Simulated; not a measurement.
# A Ag vacancy in chalcopyrite AgGaS2, 63 atoms, charge −1, part 2 of 2

PAW.

### Step 4. Elastic band between the two sites

in.yaml reads:

```yaml
crystal:
  lattice:
    - [11.304185, 0.000002, -0.000026]
    - [0.000002, 11.304185, -0.000026]
    - [-0.000023, -0.000023, 10.495578]
  atoms:
    - { symbol: Ag, position: [0.001194, 0.999727, 0.001562] }
    - { symbol: Ag, position: [0.001693, 0.500827, 0.001538] }
    - { symbol: Ag, position: [0.507501, 0.007130, 0.008746] }
    - { symbol: Ag, position: [0.495835, 0.493562, 0.008603] }
    - { symbol: Ag, position: [0.000450, 0.250375, 0.253225] }
    - { symbol: Ag, position: [0.999953, 0.750311, 0.251678] }
    - { symbol: Ag, position: [0.500377, 0.750596, 0.251204] }
    - { symbol: Ag, position: [0.251514, 0.002736, 0.752123] }
    - { symbol: Ag, position: [0.252719, 0.500480, 0.751707] }
    - { symbol: Ag, position: [0.748515, 0.001116, 0.751743] }
    - { symbol: Ag, position: [0.750312, 0.499069, 0.751581] }
    - { symbol: Ag, position: [0.257832, 0.244291, 0.495461] }
    - { symbol: Ag, position: [0.249962, 0.751172, 0.502362] }
    - { symbol: Ag, position: [0.743357, 0.258129, 0.494811] }
    - { symbol: Ag, position: [0.751563, 0.750043, 0.502081] }
    - { symbol: Ga, position: [0.999720, 0.001290, 0.499377] }
    - { symbol: Ga, position: [0.999886, 0.498447, 0.498957] }
    - { symbol: Ga, position: [0.497546, 0.002044, 0.494933] }
    - { symbol: Ga, position: [0.502332, 0.496765, 0.493967] }
    - { symbol: Ga, position: [0.252808, 0.002180, 0.252279] }
    - { symbol: Ga, position: [0.252896, 0.497223, 0.247520] }
    - { symbol: Ga, position: [0.747851, 0.002445, 0.247492] }
    - { symbol: Ga, position: [0.746765, 0.495790, 0.251944] }
    - { symbol: Ga, position: [0.252517, 0.252805, 0.004827] }
    - { symbol: Ga, position: [0.251357, 0.750104, 0.000361] }
    - { symbol: Ga, position: [0.748023, 0.247451, 0.004341] }
    - { symbol: Ga, position: [0.748619, 0.749710, 0.000431] }
    - { symbol: Ga, position: [0.000233, 0.249347, 0.750455] }
    - { symbol: Ga, position: [0.000166, 0.749553, 0.749796] }
    - { symbol: Ga, position: [0.500312, 0.249414, 0.749608] }
    - { symbol: Ga, position: [0.500250, 0.749267, 0.748772] }
    - { symbol: S, position: [0.140564, 0.124248, 0.125279] }
    - { symbol: S, position: [0.141796, 0.624976, 0.125733] }
    - { symbol: S, position: [0.637476, 0.134756, 0.137765] }
    - { symbol: S, position: [0.640362, 0.623388, 0.124418] }
    - { symbol: S, position: [0.110150, 0.125590, 0.623626] }
    - { symbol: S, position: [0.108444, 0.623167, 0.625191] }
    - { symbol: S, position: [0.608570, 0.124364, 0.622981] }
    - { symbol: S, position: [0.608440, 0.622642, 0.623334] }
    - { symbol: S, position: [0.363595, 0.365887, 0.136940] }
    - { symbol: S, position: [0.359709, 0.875938, 0.123685] }
    - { symbol: S, position: [0.859841, 0.375023, 0.124346] }
    - { symbol: S, position: [0.858105, 0.874435, 0.124959] }
    - { symbol: S, position: [0.383368, 0.112622, 0.363381] }
    - { symbol: S, position: [0.373181, 0.609339, 0.375508] }
    - { symbol: S, position: [0.872567, 0.109355, 0.376521] }
    - { symbol: S, position: [0.873470, 0.606787, 0.374342] }
    - { symbol: S, position: [0.126816, 0.390014, 0.376351] }
    - { symbol: S, position: [0.124906, 0.891581, 0.374900] }
    - { symbol: S, position: [0.613816, 0.384549, 0.360633] }
    - { symbol: S, position: [0.626184, 0.890079, 0.375404] }
    - { symbol: S, position: [0.125673, 0.358323, 0.875322] }
    - { symbol: S, position: [0.125483, 0.858338, 0.874182] }
    - { symbol: S, position: [0.624671, 0.357895, 0.875980] }
    - { symbol: S, position: [0.622824, 0.859410, 0.876192] }
    - { symbol: S, position: [0.391463, 0.374670, 0.623820] }
    - { symbol: S, position: [0.391156, 0.875903, 0.624797] }
    - { symbol: S, position: [0.889910, 0.372996, 0.623673] }
    - { symbol: S, position: [0.891152, 0.875636, 0.625883] }
    - { symbol: S, position: [0.375812, 0.141286, 0.877339] }
    - { symbol: S, position: [0.377056, 0.639548, 0.876895] }
    - { symbol: S, position: [0.874385, 0.140453, 0.875911] }
    - { symbol: S, position: [0.874480, 0.640791, 0.874988] }
  symmetry: { detect: false }
kpoints:
  mp_grid: { grid: [1, 1, 1], shift: [0.25, 0.25, 0.25] }
hamiltonian:
  xc: pbesol
total_charge: -1
scf:
  occupations: { method: fermi_dirac, width: 0.01 }
neb:
  images: 5
  f_tol: 0.06
  max_iterations: 90
  relax_end_points: true
  final_atoms:
    - { symbol: Ag, position: [0.001194, 0.999727, 0.001562] }
    - { symbol: Ag, position: [0.001693, 0.500827, 0.001538] }
    - { symbol: Ag, position: [0.500000, 0.250000, 0.250000] }
    - { symbol: Ag, position: [0.495835, 0.493562, 0.008603] }
    - { symbol: Ag, position: [0.000450, 0.250375, 0.253225] }
    - { symbol: Ag, position: [0.999953, 0.750311, 0.251678] }
    - { symbol: Ag, position: [0.500377, 0.750596, 0.251204] }
    - { symbol: Ag, position: [0.251514, 0.002736, 0.752123] }
    - { symbol: Ag, position: [0.252719, 0.500480, 0.751707] }
    - { symbol: Ag, position: [0.748515, 0.001116, 0.751743] }
    - { symbol: Ag, position: [0.750312, 0.499069, 0.751581] }
    - { symbol: Ag, position: [0.257832, 0.244291, 0.495461] }
    - { symbol: Ag, position: [0.249962, 0.751172, 0.502362] }
    - { symbol: Ag, position: [0.743357, 0.258129, 0.494811] }
    - { symbol: Ag, position: [0.751563, 0.750043, 0.502081] }
    - { symbol: Ga, position: [0.999720, 0.001290, 0.499377] }
    - { symbol: Ga, position: [0.999886, 0.498447, 0.498957] }
    - { symbol: Ga, position: [0.497546, 0.002044, 0.494933] }
    - { symbol: Ga, position: [0.502332, 0.496765, 0.493967] }
    - { symbol: Ga, position: [0.252808, 0.002180, 0.252279] }
    - { symbol: Ga, position: [0.252896, 0.497223, 0.247520] }
    - { symbol: Ga, position: [0.747851, 0.002445, 0.247492] }
    - { symbol: Ga, position: [0.746765, 0.495790, 0.251944] }
    - { symbol: Ga, position: [0.252517, 0.252805, 0.004827] }
    - { symbol: Ga, position: [0.251357, 0.750104, 0.000361] }
    - { symbol: Ga, position: [0.748023, 0.247451, 0.004341] }
    - { symbol: Ga, position: [0.748619, 0.749710, 0.000431] }
    - { symbol: Ga, position: [0.000233, 0.249347, 0.750455] }
    - { symbol: Ga, position: [0.000166, 0.749553, 0.749796] }
    - { symbol: Ga, position: [0.500312, 0.249414, 0.749608] }
    - { symbol: Ga, position: [0.500250, 0.749267, 0.748772] }
    - { symbol: S, position: [0.140564, 0.124248, 0.125279] }
    - { symbol: S, position: [0.141796, 0.624976, 0.125733] }
    - { symbol: S, position: [0.637476, 0.134756, 0.137765] }
    - { symbol: S, position: [0.640362, 0.623388, 0.124418] }
    - { symbol: S, position: [0.110150, 0.125590, 0.623626] }
    - { symbol: S, position: [0.108444, 0.623167, 0.625191] }
    - { symbol: S, position: [0.608570, 0.124364, 0.622981] }
    - { symbol: S, position: [0.608440, 0.622642, 0.623334] }
    - { symbol: S, position: [0.363595, 0.365887, 0.136940] }
    - { symbol: S, position: [0.359709, 0.875938, 0.123685] }
    - { symbol: S, position: [0.859841, 0.375023, 0.124346] }
    - { symbol: S, position: [0.858105, 0.874435, 0.124959] }
    - { symbol: S, position: [0.383368, 0.112622, 0.363381] }
    - { symbol: S, position: [0.373181, 0.609339, 0.375508] }
    - { symbol: S, position: [0.872567, 0.109355, 0.376521] }
    - { symbol: S, position: [0.873470, 0.606787, 0.374342] }
    - { symbol: S, position: [0.126816, 0.390014, 0.376351] }
    - { symbol: S, position: [0.124906, 0.891581, 0.374900] }
    - { symbol: S, position: [0.613816, 0.384549, 0.360633] }
    - { symbol: S, position: [0.626184, 0.890079, 0.375404] }
    - { symbol: S, position: [0.125673, 0.358323, 0.875322] }
    - { symbol: S, position: [0.125483, 0.858338, 0.874182] }
    - { symbol: S, position: [0.624671, 0.357895, 0.875980] }
    - { symbol: S, position: [0.622824, 0.859410, 0.876192] }
    - { symbol: S, position: [0.391463, 0.374670, 0.623820] }
    - { symbol: S, position: [0.391156, 0.875903, 0.624797] }
    - { symbol: S, position: [0.889910, 0.372996, 0.623673] }
    - { symbol: S, position: [0.891152, 0.875636, 0.625883] }
    - { symbol: S, position: [0.375812, 0.141286, 0.877339] }
    - { symbol: S, position: [0.377056, 0.639548, 0.876895] }
    - { symbol: S, position: [0.874385, 0.140453, 0.875911] }
    - { symbol: S, position: [0.874480, 0.640791, 0.874988] }
```

Started as:

```bash
$ dft run in.yaml --threads 8 --pin off --max-ram 118750MiB --runs-dir r --events-out ev --progress --plain --backend cuda --devices 0, --max-vram 170GiB
```

From the report of the run (the log itself wasn't saved):

```tsv
item	value
plane waves	26175
k points	1
bands	412
electrons	686
SCF iterations of the last step	6
free energy (eV)	-201066.1840
E at zero smearing (eV)	-201066.1840
Fermi energy (eV)	8.063
largest force (eV/Å)	0.027 on atom 3
```

Run time: 32 s. Hardware: 1 × NVIDIA GB200 with 8 threads of Arm Neoverse-V2, shared host; peak host memory 3 GiB.

Images of the final band:

```tsv
image	path (Å)	energy (eV)	Ag3: x	y	z (Å)
0	0.00	0.000	5.737	0.081	0.092
1	0.74	0.145	5.480	0.512	0.498
2	1.47	0.405	5.212	0.982	0.952
3	2.21	0.528	5.071	1.465	1.355
4	2.91	0.411	5.237	1.917	1.743
5	3.61	0.154	5.500	2.360	2.178
6	4.31	0.000	5.744	2.747	2.563
```

At the highest image the nearest atoms to Ag3 are S34 at 2.40 Å, S44 at 2.58 Å, S60 at 2.62 Å, S40 at 2.85 Å, S41 at 2.96 Å.

The barrier read from these images is 0.53 eV, at the single k point (¼, ¼, ¼) in a cell of 63 atoms.

### Step 5. HSE06 single point

in.yaml reads:

```yaml
crystal:
  lattice:
    - [11.304185, 0.000002, -0.000026]
    - [0.000002, 11.304185, -0.000026]
    - [-0.000023, -0.000023, 10.495578]
  atoms:
    - { symbol: Ag, position: [0.997684, 0.998537, 0.996616] }
    - { symbol: Ag, position: [0.002178, 0.507548, 0.000367] }
    - { symbol: Ag, position: [0.448627, 0.129632, 0.129079] }
    - { symbol: Ag, position: [0.496699, 0.496213, 0.008922] }
    - { symbol: Ag, position: [0.997734, 0.251783, 0.257469] }
    - { symbol: Ag, position: [0.002234, 0.742348, 0.252786] }
    - { symbol: Ag, position: [0.495102, 0.755683, 0.244392] }
    - { symbol: Ag, position: [0.259641, 0.003708, 0.760242] }
    - { symbol: Ag, position: [0.254933, 0.501287, 0.749376] }
    - { symbol: Ag, position: [0.741787, 0.995522, 0.758059] }
    - { symbol: Ag, position: [0.751495, 0.496936, 0.749131] }
    - { symbol: Ag, position: [0.258564, 0.247883, 0.494807] }
    - { symbol: Ag, position: [0.254675, 0.749878, 0.504690] }
    - { symbol: Ag, position: [0.741101, 0.257229, 0.494823] }
    - { symbol: Ag, position: [0.751647, 0.753895, 0.503773] }
    - { symbol: Ga, position: [0.002563, 0.000124, 0.503465] }
    - { symbol: Ga, position: [0.999938, 0.499473, 0.498980] }
    - { symbol: Ga, position: [0.499971, 0.001479, 0.494083] }
    - { symbol: Ga, position: [0.504555, 0.496748, 0.495624] }
    - { symbol: Ga, position: [0.242997, 0.995447, 0.247564] }
    - { symbol: Ga, position: [0.255057, 0.498067, 0.249584] }
    - { symbol: Ga, position: [0.758332, 0.996421, 0.249498] }
    - { symbol: Ga, position: [0.746183, 0.496740, 0.251379] }
    - { symbol: Ga, position: [0.243268, 0.253918, 0.001322] }
    - { symbol: Ga, position: [0.254710, 0.751750, 0.000339] }
    - { symbol: Ga, position: [0.757919, 0.252367, 0.999582] }
    - { symbol: Ga, position: [0.746854, 0.751270, 0.997802] }
    - { symbol: Ga, position: [0.003016, 0.248618, 0.745674] }
    - { symbol: Ga, position: [0.000680, 0.749568, 0.750169] }
    - { symbol: Ga, position: [0.500382, 0.247942, 0.755439] }
    - { symbol: Ga, position: [0.505346, 0.751838, 0.752666] }
    - { symbol: S, position: [0.132677, 0.124936, 0.124995] }
    - { symbol: S, position: [0.146303, 0.624515, 0.125066] }
    - { symbol: S, position: [0.660903, 0.124188, 0.124593] }
    - { symbol: S, position: [0.640237, 0.625005, 0.125608] }
    - { symbol: S, position: [0.117163, 0.123419, 0.625186] }
    - { symbol: S, position: [0.108854, 0.623783, 0.624664] }
    - { symbol: S, position: [0.607644, 0.124255, 0.624478] }
    - { symbol: S, position: [0.610156, 0.623591, 0.624073] }
    - { symbol: S, position: [0.360418, 0.365782, 0.131736] }
    - { symbol: S, position: [0.360102, 0.883855, 0.117216] }
    - { symbol: S, position: [0.864024, 0.379345, 0.124722] }
    - { symbol: S, position: [0.864191, 0.867853, 0.124984] }
    - { symbol: S, position: [0.376348, 0.107547, 0.360856] }
    - { symbol: S, position: [0.376668, 0.609747, 0.375376] }
    - { symbol: S, position: [0.875217, 0.107866, 0.381338] }
    - { symbol: S, position: [0.871365, 0.606670, 0.376962] }
    - { symbol: S, position: [0.127486, 0.391365, 0.376301] }
    - { symbol: S, position: [0.122929, 0.886536, 0.377730] }
    - { symbol: S, position: [0.613790, 0.384058, 0.359937] }
    - { symbol: S, position: [0.626406, 0.890118, 0.372001] }
    - { symbol: S, position: [0.122384, 0.362257, 0.871825] }
    - { symbol: S, position: [0.126863, 0.857792, 0.873558] }
    - { symbol: S, position: [0.626213, 0.358973, 0.877811] }
    - { symbol: S, position: [0.616038, 0.863365, 0.887375] }
    - { symbol: S, position: [0.393775, 0.373061, 0.625465] }
    - { symbol: S, position: [0.393820, 0.876684, 0.625441] }
    - { symbol: S, position: [0.890941, 0.371408, 0.620600] }
    - { symbol: S, position: [0.891010, 0.877413, 0.629434] }
    - { symbol: S, position: [0.379233, 0.141787, 0.891273] }
    - { symbol: S, position: [0.377739, 0.639959, 0.875015] }
    - { symbol: S, position: [0.876058, 0.140657, 0.868416] }
    - { symbol: S, position: [0.872903, 0.641181, 0.872651] }
  symmetry: { detect: false }
kpoints:
  mp_grid: { grid: [1, 1, 1], shift: [0.25, 0.25, 0.25] }
hamiltonian:
  xc: hse06
total_charge: -1
scf:
  occupations: { method: fermi_dirac, width: 0.01 }
output:
  forces: true
  eigenvalues: true
  populations: true
  charged_corrections: { epsilon: 9 }
  eigenstates: { kpoints: [[0.25, 0.25, 0.25]], e_range: [-6.0, 6.0], localisation: true }
```

Started as:

```bash
$ dft run in.yaml --threads 8 --pin off --max-ram 118750MiB --runs-dir r --events-out ev --progress --plain --backend cuda --devices 0, --max-vram 170GiB
```

The log of this run was not kept. Its report gave:

```tsv
item	value
plane waves	26175
k points	1
bands	412
electrons	686
SCF iterations	22
outer exchange loops	3
free energy (eV)	-203354.7396
E at zero smearing (eV)	-203354.7396
Fermi energy (eV)	8.058
largest force (eV/Å)	0.410 on atom 33
monopole term (eV)	0.205
```

Run time: 27 s. Hardware: 1 × NVIDIA GB200 with 8 threads of Arm Neoverse-V2, shared host; peak host memory 4.4 GiB.

At the single k point (¼, ¼, ¼) the filled levels end at 6.471 eV and the empty ones begin at 9.645 eV, a spacing of 3.17 eV.

Frontier states and how far they spread:

```tsv
level (eV)	spin	filling	atoms sharing it	main element	its share	largest atom
-0.31	both	2.00	37.3	S	0.62	–
-0.29	both	2.00	38.9	S	0.62	–
-0.23	both	2.00	46.9	S	0.64	–
-0.18	both	2.00	35.3	S	0.62	–
-0.15	both	2.00	27.8	S	0.63	–
-0.12	both	2.00	30.1	S	0.62	–
0.00	both	2.00	48.4	S	0.64	–
3.17	both	0.00	60.1	S	0.49	–
```

### Step 6. What came out

What follows sums up all 2 parts.

| level | time | top filled to lowest empty (eV) |
| --- | --- | --- |
| PBEsol, relaxation | 5 s (GPU) | 1.96 |
| HSE06 | 28 s (GPU) | 3.18 |
| HSE06, at the band's top | 27 s (GPU) | 3.17 |

```
                   quantity                             value
                 relaxation  5 recorded steps, 0.48 eV gained
              largest shift                      0.21 Å (S34)
barrier forwards, backwards                     0.53, 0.53 eV
                       jump                      Ag by 3.64 Å
            band iterations                                 9
    top less start by HSE06                           0.55 eV
```

**Reading.** Relaxation gains 0.48 eV, with shifts up to 0.21 Å (S34). The PBEsol barrier is 0.53 eV forwards and 0.53 eV back, about 20 times kT at 300 K, without charge corrections. The cell's size and k points aren't converged for it. The top is a first-order saddle. On the same two geometries HSE06 gives 0.55 eV. At the same k points, PBEsol gives a spacing 1.22 eV smaller than the 3.18 eV of HSE06. In a defect cell this spacing can involve defect levels, so it need not be the gap.
